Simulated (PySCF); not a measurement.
# C₅H₆Cl₂O₂: a tour of settings, part 2 of 2

PySCF 2.14.0. Atoms count from 0. The steps go on from the part before.

## Step 5: Nuclear shieldings: PBE0/def2-SVP

Job settings and geometry (Å):

```
{"job": {"kind": "nmr", "xc": "PBE0", "basis": "def2-SVP", "pop": false}, "charge": 0, "multiplicity": 1}
C      3.252484     0.560865     0.519622
C      2.191175    -0.154843     0.203581
O      0.919655     0.295080     0.499580
C     -0.122437    -0.484682     0.197314
O     -0.048652    -1.567440    -0.313912
C     -1.423685     0.182448     0.617969
C     -2.525156    -0.178571    -0.361274
Cl    -4.111299     0.317261     0.265152
Cl    -2.229343     0.620575    -1.923351
H      3.161038     1.509849     1.016927
H      4.238034     0.207894     0.283701
H      2.223600    -1.114013    -0.296040
H     -1.687671    -0.194047     1.610201
H     -1.285104     1.262113     0.679125
H     -2.557052    -1.254500    -0.547808
```

Method: GIAO PBE0/def2-SVP NMR shielding, non-relativistic, gas phase.

Log:

```text
coarse grid: 14576 points
cycle   1  E = -1263.4067858176  dE =  1.400e+00  |g| = 9.357e-01  |ddm| = 4.227e+00
cycle   2  E = -1262.9790013284  dE =  4.278e-01  |g| = 1.744e+00  |ddm| = 2.503e+00
cycle   3  E = -1263.5757882449  dE = -5.968e-01  |g| = 2.650e-01  |ddm| = 1.776e+00
cycle   4  E = -1263.5885028340  dE = -1.271e-02  |g| = 9.108e-02  |ddm| = 2.991e-01
cycle   5  E = -1263.5899536672  dE = -1.451e-03  |g| = 2.248e-02  |ddm| = 8.150e-02
cycle   6  E = -1263.5900706444  dE = -1.170e-04  |g| = 6.027e-03  |ddm| = 2.725e-02
cycle   7  E = -1263.5900785200  dE = -7.876e-06  |g| = 1.973e-03  |ddm| = 7.408e-03
final grid: 134184 points
cycle   8  E = -1263.7420533851  dE = -1.557e-05  |g| = 1.252e-02  |ddm| = 2.972e-02
cycle   9  E = -1263.7420007729  dE =  5.261e-05  |g| = 2.043e-02  |ddm| = 2.858e-02
cycle  10  E = -1263.7420853984  dE = -8.463e-05  |g| = 2.071e-03  |ddm| = 1.861e-02
cycle  11  E = -1263.7420861944  dE = -7.960e-07  |g| = 5.230e-04  |ddm| = 1.922e-03
cycle  12  E = -1263.7420862467  dE = -5.230e-08  |g| = 1.206e-04  |ddm| = 5.910e-04
cycle  13  E = -1263.7420862497  dE = -3.059e-09  |g| = 4.001e-05  |ddm| = 1.455e-04
cycle  14  E = -1263.7420862501  dE = -3.527e-10  |g| = 1.338e-05  |ddm| = 4.454e-05
converged SCF energy = -1263.7420862501

GIAO shielding tensors (ppm)
atom      isotropic    diamagn.    paramagn.     s11        s22        s33       span
  0 C       98.877     254.595    -155.718      1.804    112.914    181.912    180.108
  1 C       56.392     249.659    -193.266    -51.979     84.084    137.072    189.051
  2 O      100.377     400.117    -299.740    -53.238    125.114    229.254    282.493
  3 C       33.683     255.738    -222.055    -62.242     78.106     85.186    147.428
  4 O      -50.216     396.671    -446.887   -321.163   -183.582    354.096    675.259
  5 C      145.715     251.395    -105.680    123.402    138.358    175.386     51.984
  6 C      115.574     243.848    -128.275     74.264    130.026    142.431     68.167
  7 Cl     757.294    1142.341    -385.048    500.266    732.906   1038.708    538.442
  8 Cl     741.812    1146.054    -404.242    528.578    668.507   1028.351    499.773
  9 H       26.803      32.484      -5.681     24.050     25.272     31.088      7.038
 10 H       27.043      28.223      -1.180     25.294     25.901     29.934      4.640
 11 H       24.176      30.887      -6.711     20.643     22.454     29.430      8.787
 12 H       28.907      29.347      -0.440     24.429     29.030     33.262      8.833
 13 H       28.684      31.709      -3.025     25.357     28.641     32.055      6.699
 14 H       25.583      28.637      -3.053     21.117     25.628     30.005      8.888
```

Wall time 17 s (1 thread of Arm Neoverse V2, shared host); peak memory 0.77 GiB.

In short: δ C3 162.5, C1 139.8, C0 97.3, C6 80.6, H11 7.63, H14 6.22 ppm.

## Step 6: Shielding tensors: PBE/pcSseg-1

Settings changed since step 5:

```diff
@@ -1,2 +1,2 @@
-{"job": {"kind": "nmr", "xc": "PBE0", "basis": "def2-SVP", "pop": false}, "charge": 0, "multiplicity": 1}
+{"job": {"kind": "nmr", "xc": "PBE", "basis": "pcSseg-1", "pop": false, "scf": {"level_shift": 0.1}}, "charge": 0, "multiplicity": 1}
 C      3.252484     0.560865     0.519622
```

With the program's defaults for keys left out, this is: GIAO PBE/pcSseg-1 NMR shielding, non-relativistic, gas phase.

Log:

```text
final grid: 134184 points
cycle   1  E = -1263.9095226091  dE =  1.286e+00  |g| = 1.064e+00  |ddm| = 3.611e+00
cycle   2  E = -1263.2964651426  dE =  6.131e-01  |g| = 2.098e+00  |ddm| = 2.254e+00
cycle   3  E = -1264.1041297100  dE = -8.077e-01  |g| = 3.799e-01  |ddm| = 1.360e+00
cycle   4  E = -1264.1320407315  dE = -2.791e-02  |g| = 1.111e-01  |ddm| = 3.130e-01
cycle   5  E = -1264.1340312042  dE = -1.990e-03  |g| = 2.741e-02  |ddm| = 7.959e-02
cycle   6  E = -1264.1342021697  dE = -1.710e-04  |g| = 8.026e-03  |ddm| = 2.419e-02
cycle   7  E = -1264.1342120121  dE = -9.842e-06  |g| = 4.301e-03  |ddm| = 8.429e-03
cycle   8  E = -1264.1342159778  dE = -3.966e-06  |g| = 1.159e-03  |ddm| = 2.863e-03
cycle   9  E = -1264.1342162484  dE = -2.706e-07  |g| = 2.800e-04  |ddm| = 8.478e-04
cycle  10  E = -1264.1342162636  dE = -1.528e-08  |g| = 9.116e-05  |ddm| = 2.276e-04
cycle  11  E = -1264.1342162650  dE = -1.326e-09  |g| = 5.292e-05  |ddm| = 9.520e-05
cycle  12  E = -1264.1342162655  dE = -5.289e-10  |g| = 1.546e-05  |ddm| = 3.652e-05
level shift removed, Fock matrix diagonalised once more
converged SCF energy = -1264.1342162655

GIAO shielding tensors (ppm)
atom      isotropic    diamagn.    paramagn.     s11        s22        s33       span
  0 C       80.621     254.335    -173.713    -19.164     97.725    163.303    182.466
  1 C       35.073     251.928    -216.855    -72.147     59.811    117.554    189.701
  2 O       52.076     401.424    -349.348   -103.535     74.325    185.439    288.974
  3 C       15.881     251.317    -235.436    -84.447     61.990     70.100    154.547
  4 O      -83.108     402.803    -485.911   -350.033   -220.080    320.789    670.823
  5 C      127.043     249.339    -122.295    104.669    118.905    157.556     52.887
  6 C       93.211     243.634    -150.422     50.595    109.515    119.524     68.929
  7 Cl     643.237    1143.396    -500.159    327.889    603.228    998.594    670.706
  8 Cl     628.816    1146.020    -517.204    367.555    529.864    989.029    621.475
  9 H       26.467      31.188      -4.721     23.913     24.994     30.493      6.580
 10 H       26.702      27.462      -0.760     24.997     25.600     29.509      4.512
 11 H       23.706      30.963      -7.257     20.305     22.092     28.721      8.417
 12 H       28.428      28.735      -0.307     24.089     28.670     32.526      8.437
 13 H       28.417      30.105      -1.688     25.260     28.520     31.471      6.210
 14 H       25.024      27.647      -2.623     20.567     25.375     29.128      8.561
```

It took 31 s on 1 thread of Arm Neoverse V2, shared host; peak memory 0.79 GiB.

Key values: δ C3 166.7, C1 147.6, C0 102.0, C6 89.4, H11 7.93, H14 6.62 ppm.

## Step 7: Comparing the runs: NMR shifts

Shifts (ppm) of some atoms, chosen among heavy atoms and hydrogens apart, with basis size and wall time:

```csv
run,C3,C1,C6,H11,H14,O4,O2,functions,time
PBE0/pcSseg-1,171.0,149.0,83.5,7.91,6.39,424.8,265.2,197,26 s
PBE0/def2-SVP,162.5,139.8,80.6,7.63,6.22,394.8,244.2,164,17 s
PBE/pcSseg-1,166.7,147.6,89.4,7.93,6.62,419.4,284.2,197,31 s
```

## Step 8: Outcome

What follows sums up all 2 parts.

| quantity | value |
| --- | --- |
| 13C shifts against TMS (PBE0/pcSseg-1) | 171.0, 149.0, 104.3, 83.5, 53.9 ppm |
| 1H shifts against TMS (PBE0/pcSseg-1, means over atoms taken as alike) | 7.91, 6.39, 5.26, 5.03, 3.17 ppm |
| 17O shifts against H2O (PBE0/pcSseg-1) | 424.8, 265.2 ppm |
| 35Cl shifts against HCl (PBE0/pcSseg-1, means over atoms taken as alike) | 275 ppm |
| lowest singlet (PBE0/def2-SVPD) | 5.75 eV (216 nm), f = 0.001 |
| brightest single state of those computed | state 2, 6.13 eV, f = 0.334 |
| lowest triplet | 4.20 eV |
| largest coupling of the table (PBE0/MINI) | 1J(C,H) C1–H11, 97.9 Hz |
| range of the shift of O2 | 244.2 to 284.2 ppm |
| property runs in this session | 5, of which 0 failed and 1 gave unsound results |

Single values in the summary come from the first run of each kind that ended normally (PBE0/pcSseg-1; PBE0/def2-SVPD; PBE0/MINI), which need not be the best level. A minimal basis gives no usable values, so read them as a test of settings alone. C6 stands next to heavy halogen, whose spin-orbit shielding this run leaves out, so the computed shift lies too far downfield, most of all for carbon beside Br or I. The most deshielded carbon is C3 (ester carbonyl carbon), at 171.0 ppm: it is a carbonyl in resonance with an O or N lone pair, the region of acids, esters and amides. The most deshielded hydrogen is H11 (hydrogen on an alkene carbon bearing oxygen), at 7.91 ppm: olefinic region. At PBE0/pcSseg-1: The widest tensor belongs to O4: span 700 ppm, with a paramagnetic part of -491 ppm. The lowest singlet, at 5.75 eV, is HOMO−1→LUMO 0.69, HOMO−3→LUMO 0.17 and is weak; of the 6 states computed, the strongest absorption comes from state 2 at 6.13 eV. The lowest triplet lies 1.55 eV below the lowest singlet (triplets in Tamm-Dancoff, singlets in full TDDFT). In the run at PBE0/MINI, the largest coupling of the table is C1–H11, 97.9 Hz, of which the Fermi-contact term gives 96.6 Hz. Couplings across rotatable bonds belong to this one conformer; where others are populated, the observed values are averages, and the simulated multiplets take (2 J gauche + J anti)/3 across rotating chain bonds. Among the atoms with a shift in every run: In ppm, O2 moves most: its shift spreads over 40.0 ppm, from 244.2 (PBE0/def2-SVP) to 284.2 (PBE/pcSseg-1). Couplings from bases without tight functions are rough.
